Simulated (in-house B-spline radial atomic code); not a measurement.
**Mt²⁷⁺: excited configurations in jj coupling**

Aim: the energies of several excited configurations of Mt²⁷⁺ above a reference configuration, each from its own self-consistent run.

Program: in-house B-spline radial atomic code version 1. Level of theory: Dirac-Hartree-Fock, average of configuration, Fermi nucleus, basis-set limit. These are calculated values, not measurements, unless marked.

### Step 1. The atom as given

* element: meitnerium (Z = 109)
* charge: +27
* electrons: 82
* configuration: 1s2 2s2 2p6 3s2 3p6 3d10 4s2 4p6 4d10 4f14 5s2 5p6 5d10 5f-2 6s2
* Hamiltonian: Dirac-Coulomb
* nucleus: Fermi, rms radius 6.020 fm

In configurations, a minus sign after the shell means j = l − 1/2 and a plus sign j = l + 1/2; the count of electrons follows.

The configuration is taken from the isoelectronic series, and need not be the lowest at this charge.

Settings of the run:

```ini
Z = 109
electrons = 82.0
configuration = 1s2 2s2 2p6 3s2 3p6 3d10 4s2 4p6 4d10 4f14 5s2 5p6 5d10 5f-2 6s2
hamiltonian = dirac
method = hf
spin_polarised = False
nucleus = fermi
rms_radius = 6.019619753085271
mass_number = 277
atomic_mass = 277.153525
speed_of_light = 137.035999084
```

From the earlier run of the reference: total energy -43642.292446 hartree. Levels, eight at most:

| orbital | occupation | energy (eV) | <r> (bohr) |
| --- | --- | --- | --- |
| 4f7/2 | 8 | -1617.39 | 0.2639 |
| 5s1/2 | 2 | -1399.86 | 0.4710 |
| 5p1/2 | 2 | -1291.33 | 0.4791 |
| 5p3/2 | 4 | -1096.80 | 0.5480 |
| 5d3/2 | 4 | -933.00 | 0.5689 |
| 5d5/2 | 6 | -898.09 | 0.5884 |
| 5f5/2 | 2 | -709.49 | 0.6269 |
| 6s1/2 | 2 | -700.96 | 0.8383 |

### Step 2. Configuration 1s2 2s2 2p6 3s2 3p6 3d10 4s2 4p6 4d10 4f14 5s2 5p6 5d10 5f+1 6s2 9f+1

Settings: those of step 1 with these lines changed.

```diff
@@ -2,3 +2,3 @@
 electrons = 82.0
-configuration = 1s2 2s2 2p6 3s2 3p6 3d10 4s2 4p6 4d10 4f14 5s2 5p6 5d10 5f-2 6s2
+configuration = 1s2 2s2 2p6 3s2 3p6 3d10 4s2 4p6 4d10 4f14 5s2 5p6 5d10 5f+1 6s2 9f+1
 hamiltonian = dirac
```

The program writes no log. Results of the run, from its result record (rounded, main fields):

```text
status: converged
scf [iteration, energy, orbital gradient]:
  - [1, -43539.0157803, 3.86]
  - [2, -43613.8092328, 1.14]
  - [3, -43621.1765452, 0.355]
  - [4, -43621.9240529, 0.118]
  - [5, -43622.0006054, 0.0439]
  - [6, -43622.0119617, 0.00589]
  - [7, -43622.0120005, 0.000741]
  - [8, -43622.0120009, 0.000641]
  - [9, -43622.0120009, 0.000349]
  - [10, -43622.0120009, 3.78e-06]
  - [11, -43622.0120009, 1.05e-06]
energy [hartree]: {"total": -43622.0120009, "kinetic": 60499.4277527, "nuclear": -116855.653697, "coulomb": 13342.3105856, "exact_exchange": -608.096642037}
breit [hartree]: {"gaunt": 79.54788, "retardation": -8.115244, "frequency_dependence": -2.258699}
qed [hartree]: {"self_energy": 75.00446, "uehling": -25.35708, "wichmann_kroll": 1.5765}
recoil [hartree]: 0.0434709
total_with_corrections [hartree]: -43501.5707052
orbitals [hartree, bohr; first row names the columns]:
  - ["name", "occ", "eps", "<r>"]
  - ["1s1/2", 2.0, -6599.1441, 0.010342]
  - ["2s1/2", 2.0, -1353.8304, 0.042441]
  - ["2p1/2", 2.0, -1315.1964, 0.033256]
  - ["2p3/2", 4.0, -973.39887, 0.046073]
  - ["3s1/2", 2.0, -384.38081, 0.11197]
  - ["3p1/2", 2.0, -366.18324, 0.10391]
  - ["3p3/2", 4.0, -283.40085, 0.12662]
  - ["3d3/2", 4.0, -255.5607, 0.10823]
  - ["3d5/2", 6.0, -241.03454, 0.11451]
  - ["4s1/2", 2.0, -129.5925, 0.23994]
  - ["4p1/2", 2.0, -120.82612, 0.23587]
  - ["4p3/2", 4.0, -97.093416, 0.27632]
  - ["4d3/2", 4.0, -83.545827, 0.26784]
  - ["4d5/2", 6.0, -79.570045, 0.27885]
  - ["4f5/2", 6.0, -61.793397, 0.25849]
  - ["4f7/2", 8.0, -60.666412, 0.26356]
  - ["5s1/2", 2.0, -52.512259, 0.46982]
  - ["5p1/2", 2.0, -48.447259, 0.47745]
  - ["5p3/2", 4.0, -41.339817, 0.54581]
  - ["5d3/2", 4.0, -35.108508, 0.56578]
  - ["5d5/2", 6.0, -34.044526, 0.5849]
  - ["5f7/2", 1.0, -26.688829, 0.63187]
  - ["6s1/2", 2.0, -26.521274, 0.83101]
  - ["9f7/2", 1.0, -6.0621565, 3.2906]
sum_r [bohr^k]: {"-1": 1072.742, "1": 26.31013, "2": 23.08717}
energy_minus_base [hartree]: 20.2804448
energy_minus_base_with_corrections [hartree]: 20.2757299
```

Wall time 2.1 s (1 thread, shared host).

energy_minus_base is the energy less that of the reference run.

### Step 3. Configuration 1s2 2s2 2p6 3s2 3p6 3d10 4s2 4p6 4d10 4f14 5s2 5p6 5d-3 5d+6 5f+2 6s2 9d-1

Settings of the run:

```ini
Z = 109
electrons = 82.0
configuration = 1s2 2s2 2p6 3s2 3p6 3d10 4s2 4p6 4d10 4f14 5s2 5p6 5d-3 5d+6 5f+2 6s2 9d-1
hamiltonian = dirac
method = hf
spin_polarised = False
nucleus = fermi
rms_radius = 6.019619753085271
mass_number = 277
atomic_mass = 277.153525
speed_of_light = 137.035999084
```

Main fields:

```text
status: converged
scf [iteration, energy, orbital gradient]:
  - [1, -43531.437742, 3.88]
  - [2, -43605.7001524, 1.34]
  - [3, -43613.6129032, 0.395]
  - [4, -43614.4019198, 0.115]
  - [5, -43614.4801983, 0.0484]
  - [6, -43614.4921133, 0.00279]
  - [7, -43614.4921331, 9.28e-05]
  - [8, -43614.4921332, 2.03e-06]
  - [9, -43614.4921332, 6.68e-08]
energy [hartree]: {"total": -43614.4921332, "kinetic": 60489.5852488, "nuclear": -116830.761394, "coulomb": 13333.1005154, "exact_exchange": -606.41650373}
breit [hartree]: {"gaunt": 79.51106, "retardation": -8.111349, "frequency_dependence": -2.259005}
qed [hartree]: {"self_energy": 75.00637, "uehling": -25.35778, "wichmann_kroll": 1.576542}
recoil [hartree]: 0.04346116
total_with_corrections [hartree]: -43494.0828357
orbitals [hartree, bohr; first row names the columns]:
  - ["name", "occ", "eps", "<r>"]
  - ["1s1/2", 2.0, -6599.379, 0.010342]
  - ["2s1/2", 2.0, -1354.0323, 0.04244]
  - ["2p1/2", 2.0, -1315.3996, 0.033254]
  - ["2p3/2", 4.0, -973.60038, 0.046072]
  - ["3s1/2", 2.0, -384.49489, 0.11196]
  - ["3p1/2", 2.0, -366.29594, 0.1039]
  - ["3p3/2", 4.0, -283.51467, 0.12662]
  - ["3d3/2", 4.0, -255.65716, 0.10823]
  - ["3d5/2", 6.0, -241.16438, 0.1145]
  - ["4s1/2", 2.0, -129.67916, 0.23993]
  - ["4p1/2", 2.0, -120.89595, 0.23589]
  - ["4p3/2", 4.0, -97.183585, 0.27629]
  - ["4d3/2", 4.0, -83.600595, 0.26817]
  - ["4d5/2", 6.0, -79.664776, 0.27883]
  - ["4f5/2", 6.0, -61.864275, 0.25842]
  - ["4f7/2", 8.0, -60.770426, 0.26349]
  - ["5s1/2", 2.0, -52.537617, 0.46947]
  - ["5p1/2", 2.0, -48.369176, 0.47674]
  - ["5p3/2", 4.0, -41.383459, 0.54545]
  - ["5d3/2", 3.0, -35.123514, 0.56486]
  - ["5d5/2", 6.0, -34.133591, 0.58427]
  - ["5f7/2", 2.0, -26.774847, 0.62843]
  - ["6s1/2", 2.0, -26.522109, 0.83039]
  - ["9d3/2", 1.0, -6.7914449, 3.0067]
sum_r [bohr^k]: {"-1": 1072.514, "1": 26.07402, "2": 21.08217}
energy_minus_base [hartree]: 27.8003126
energy_minus_base_with_corrections [hartree]: 27.7635995
```

It took 1.1 s on 1 thread, shared host.

### Step 4. Configuration 1s2 2s2 2p6 3s2 3p6 3d10 4s2 4p6 4d10 4f14 5s2 5p6 5d-3 5d+6 5f-1 5f+1 6s2 7g-1

Settings of the run:

```ini
Z = 109
electrons = 82.0
configuration = 1s2 2s2 2p6 3s2 3p6 3d10 4s2 4p6 4d10 4f14 5s2 5p6 5d-3 5d+6 5f-1 5f+1 6s2 7g-1
hamiltonian = dirac
method = hf
spin_polarised = False
nucleus = fermi
rms_radius = 6.019619753085271
mass_number = 277
atomic_mass = 277.153525
speed_of_light = 137.035999084
```

Main fields:

```text
status: converged
scf [iteration, energy, orbital gradient]:
  - [1, -43533.4727748, 3.88]
  - [2, -43607.7397753, 1.35]
  - [3, -43616.0218785, 0.392]
  - [4, -43616.8379956, 0.114]
  - [5, -43616.9168637, 0.049]
  - [6, -43616.9293839, 0.00289]
  - [7, -43616.9294063, 8.49e-05]
  - [8, -43616.9294063, 2.29e-06]
  - [9, -43616.9294063, 8.9e-08]
energy [hartree]: {"total": -43616.9294063, "kinetic": 60492.0886201, "nuclear": -116854.786542, "coulomb": 13351.9075367, "exact_exchange": -606.139020956}
breit [hartree]: {"gaunt": 79.51254, "retardation": -8.110674, "frequency_dependence": -2.258836}
qed [hartree]: {"self_energy": 75.00487, "uehling": -25.35763, "wichmann_kroll": 1.576533}
recoil [hartree]: 0.04346536
total_with_corrections [hartree]: -43496.5191318
orbitals [hartree, bohr; first row names the columns]:
  - ["name", "occ", "eps", "<r>"]
  - ["1s1/2", 2.0, -6599.157, 0.010342]
  - ["2s1/2", 2.0, -1353.8044, 0.04244]
  - ["2p1/2", 2.0, -1315.1729, 0.033254]
  - ["2p3/2", 4.0, -973.37149, 0.046071]
  - ["3s1/2", 2.0, -384.25587, 0.11196]
  - ["3p1/2", 2.0, -366.07039, 0.1039]
  - ["3p3/2", 4.0, -283.26633, 0.12661]
  - ["3d3/2", 4.0, -255.44323, 0.10823]
  - ["3d5/2", 6.0, -240.90735, 0.11449]
  - ["4s1/2", 2.0, -129.43186, 0.23993]
  - ["4p1/2", 2.0, -120.655, 0.23589]
  - ["4p3/2", 4.0, -96.935084, 0.2763]
  - ["4d3/2", 4.0, -83.363847, 0.26822]
  - ["4d5/2", 6.0, -79.41336, 0.27882]
  - ["4f5/2", 6.0, -61.652864, 0.25841]
  - ["4f7/2", 8.0, -60.50233, 0.26354]
  - ["5s1/2", 2.0, -52.307664, 0.46964]
  - ["5p1/2", 2.0, -48.181491, 0.4771]
  - ["5p3/2", 4.0, -41.14019, 0.54569]
  - ["5d3/2", 3.0, -34.995351, 0.5653]
  - ["5d5/2", 6.0, -33.858478, 0.58473]
  - ["5f5/2", 1.0, -26.734014, 0.62136]
  - ["5f7/2", 1.0, -26.546263, 0.62928]
  - ["6s1/2", 2.0, -26.330377, 0.83128]
  - ["7g7/2", 1.0, -9.0688939, 1.9424]
sum_r [bohr^k]: {"-1": 1072.734, "1": 25.01184, "2": 15.30859}
energy_minus_base [hartree]: 25.3630394
energy_minus_base_with_corrections [hartree]: 25.3273034
```

It took 1.2 s on 1 thread, shared host.

### Step 5. 1s2 2s2 2p6 3s2 3p6 3d10 4s2 4p6 4d10 4f-5 4f+8 5s2 5p6 5d10 5f-1 5f+1 6s2 10s1

Settings of the run:

```ini
Z = 109
electrons = 82.0
configuration = 1s2 2s2 2p6 3s2 3p6 3d10 4s2 4p6 4d10 4f-5 4f+8 5s2 5p6 5d10 5f-1 5f+1 6s2 10s1
hamiltonian = dirac
method = hf
spin_polarised = False
nucleus = fermi
rms_radius = 6.019619753085271
mass_number = 277
atomic_mass = 277.153525
speed_of_light = 137.035999084
```

Main fields:

```text
status: converged
scf [iteration, energy, orbital gradient]:
  - [1, -43497.9195645, 4.0]
  - [2, -43578.2334746, 1.21]
  - [3, -43586.9515298, 0.368]
  - [4, -43587.8420495, 0.119]
  - [5, -43587.9314771, 0.0468]
  - [6, -43587.9449365, 0.00273]
  - [7, -43587.9449557, 9.22e-05]
  - [8, -43587.9449558, 1.66e-06]
  - [9, -43587.9449558, 6.46e-08]
energy [hartree]: {"total": -43587.9449558, "kinetic": 60470.9029255, "nuclear": -116711.041286, "coulomb": 13255.3984568, "exact_exchange": -603.205051734}
breit [hartree]: {"gaunt": 79.525, "retardation": -8.116034, "frequency_dependence": -2.260408}
qed [hartree]: {"self_energy": 75.02321, "uehling": -25.36192, "wichmann_kroll": 1.57679}
recoil [hartree]: 0.04348621
total_with_corrections [hartree]: -43467.5148338
orbitals [hartree, bohr; first row names the columns]:
  - ["name", "occ", "eps", "<r>"]
  - ["1s1/2", 2.0, -6600.519, 0.010342]
  - ["2s1/2", 2.0, -1355.2861, 0.042442]
  - ["2p1/2", 2.0, -1316.6302, 0.033257]
  - ["2p3/2", 4.0, -974.86349, 0.046076]
  - ["3s1/2", 2.0, -385.89277, 0.11196]
  - ["3p1/2", 2.0, -367.66806, 0.10389]
  - ["3p3/2", 4.0, -284.90168, 0.12659]
  - ["3d3/2", 4.0, -257.00133, 0.10817]
  - ["3d5/2", 6.0, -242.55806, 0.11448]
  - ["4s1/2", 2.0, -130.74839, 0.23944]
  - ["4p1/2", 2.0, -121.92932, 0.23533]
  - ["4p3/2", 4.0, -98.121825, 0.27544]
  - ["4d3/2", 4.0, -84.465782, 0.26688]
  - ["4d5/2", 6.0, -80.601448, 0.27762]
  - ["4f5/2", 5.0, -62.916915, 0.25673]
  - ["4f7/2", 8.0, -61.803234, 0.26176]
  - ["5s1/2", 2.0, -53.017612, 0.46736]
  - ["5p1/2", 2.0, -48.959225, 0.47483]
  - ["5p3/2", 4.0, -41.716257, 0.54246]
  - ["5d3/2", 4.0, -35.530591, 0.56165]
  - ["5d5/2", 6.0, -34.371699, 0.58049]
  - ["5f5/2", 1.0, -27.275916, 0.61495]
  - ["5f7/2", 1.0, -27.021869, 0.6228]
  - ["6s1/2", 2.0, -26.680302, 0.82696]
  - ["10s1/2", 1.0, -6.1904513, 3.4068]
sum_r [bohr^k]: {"-1": 1071.416, "1": 26.65859, "2": 24.04144}
energy_minus_base [hartree]: 54.34749
energy_minus_base_with_corrections [hartree]: 54.3316014
```

It took 2 s on 1 thread, shared host.

### Step 6. Energies above the reference

| net move | configuration | energy above the reference (eV) | with Breit, QED, recoil (eV) | largest <r> (bohr) |
| --- | --- | --- | --- | --- |
| 2×5f5/2 → 5f7/2, 9f7/2 | 1s2 2s2 2p6 3s2 3p6 3d10 4s2 4p6 4d10 4f14 5s2 5p6 5d10 5f+1 6s2 9f+1 | 551.86 | 551.73 | 3.29 |
| 5d3/2, 5f5/2 → 5f7/2, 7g7/2 | 1s2 2s2 2p6 3s2 3p6 3d10 4s2 4p6 4d10 4f14 5s2 5p6 5d-3 5d+6 5f-1 5f+1 6s2 7g-1 | 690.16 | 689.19 | 1.94 |
| 5d3/2, 2×5f5/2 → 2×5f7/2, 9d3/2 | 1s2 2s2 2p6 3s2 3p6 3d10 4s2 4p6 4d10 4f14 5s2 5p6 5d-3 5d+6 5f+2 6s2 9d-1 | 756.49 | 755.49 | 3.01 |
| 4f5/2, 5f5/2 → 10s, 5f7/2 | 1s2 2s2 2p6 3s2 3p6 3d10 4s2 4p6 4d10 4f-5 4f+8 5s2 5p6 5d10 5f-1 5f+1 6s2 10s1 | 1478.87 | 1478.44 | 3.41 |

**Reading.** At the bottom stands 2×5f5/2 → 5f7/2, 9f7/2 (551.86 eV), at the top 4f5/2, 5f5/2 → 10s, 5f7/2 (1478.87 eV). Koopmans' estimate of the ionisation threshold is 700.96 eV; 2 configurations exceed it by over 2 % and could autoionise. Two partly filled shells share a symmetry and can mix in the average, which may lower the energy, for: 2×5f5/2 → 5f7/2, 9f7/2; 5d3/2, 2×5f5/2 → 2×5f7/2, 9d3/2; 4f5/2, 5f5/2 → 10s, 5f7/2. These are averages over configurations, without correlation, not spectroscopic levels.
